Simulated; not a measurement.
Working through vertical energies of changing the electron count of C3H6OSi, SMILES C#CC(O)[SiH3]

Computed with an electronic-structure code through its Python package.

Run as a notebook:

**Cell 1**
```python
import dft as az


def total_energy(molecule, charge=0, unpaired=0):
    calc = (
        molecule.calculation()
        .basis(gaussian="def2-SVPD")
        .correlation("mp2")
    )
    if charge:
        calc = calc.charge(charge)
    if unpaired:
        calc = calc.spin("collinear", total=unpaired)
    return calc.run().report["free_energy_ev"]
```

**Cell 2**
```python
molecule = (
    az.Crystal.molecule()
    .atom("C", (-0.1532, 1.3528, 1.9845))
    .atom("C", (-0.0964, 0.4809, 1.1993))
    .atom("C", (-0.0017, -0.6519, 0.2517))
    .atom("O", (-1.1102, -1.4081, 0.3264))
    .atom("Si", (0.582, -0.1129, -1.4882))
    .atom("H", (-0.2979, 2.2197, 2.6624))
    .atom("H", (0.8462, -1.3166, 0.6394))
    .atom("H", (-1.8833, -0.7745, 0.2217))
    .atom("H", (-0.4574, 0.7775, -2.0488))
    .atom("H", (1.86, 0.6577, -1.3903))
    .atom("H", (0.7773, -1.2815, -2.3376))
)
```

**Cell 3**
```python
parent = total_energy(molecule, 0, 0)
cation = total_energy(molecule, 1, 1)
print(f"E(N)   = {parent:.5f} eV")
print(f"E(N-1) = {cation:.5f} eV  (1 unpaired)")
print(f"vertical ionisation energy {cation - parent:.3f} eV")
anion = total_energy(molecule, -1, 1)
print(f"E(N+1) = {anion:.5f} eV  (1 unpaired)")
print(f"vertical electron affinity {parent - anion:.3f} eV" + ("" if anion < parent else " (unbound in this basis)"))
print(f"fundamental gap IP - EA = {cation + anion - 2 * parent:.3f} eV")
```
Output:
```text
E(N)   = -13096.04097 eV
E(N-1) = -13085.69237 eV  (1 unpaired)
vertical ionisation energy 10.349 eV
E(N+1) = -13094.48053 eV  (1 unpaired)
vertical electron affinity -1.560 eV (unbound in this basis)
fundamental gap IP - EA = 11.909 eV
```

At this unrelaxed geometry removing an electron costs 10.35 eV and an added one is unbound in this basis (by 1.56 eV).

Reading the output:
- Total energies depend on the basis set; only differences at equal settings carry meaning.
- The geometry is a force-field or estimated start, not a minimum of this method, and the basis set is short of its limit. All parts are taken at fixed geometry, without zero-point energy. At an unrelaxed start these energies can be a whole eV from those at the minimum, and a small affinity can change sign.
- A negative electron affinity means that the anion is unbound here; its size hangs on the basis and tends to about zero as the basis grows, and so does its part in any gap built on it.
- The whole script took 96 s on 1 thread of Arm Neoverse V2 (shared host), peak memory 0.58 GiB.
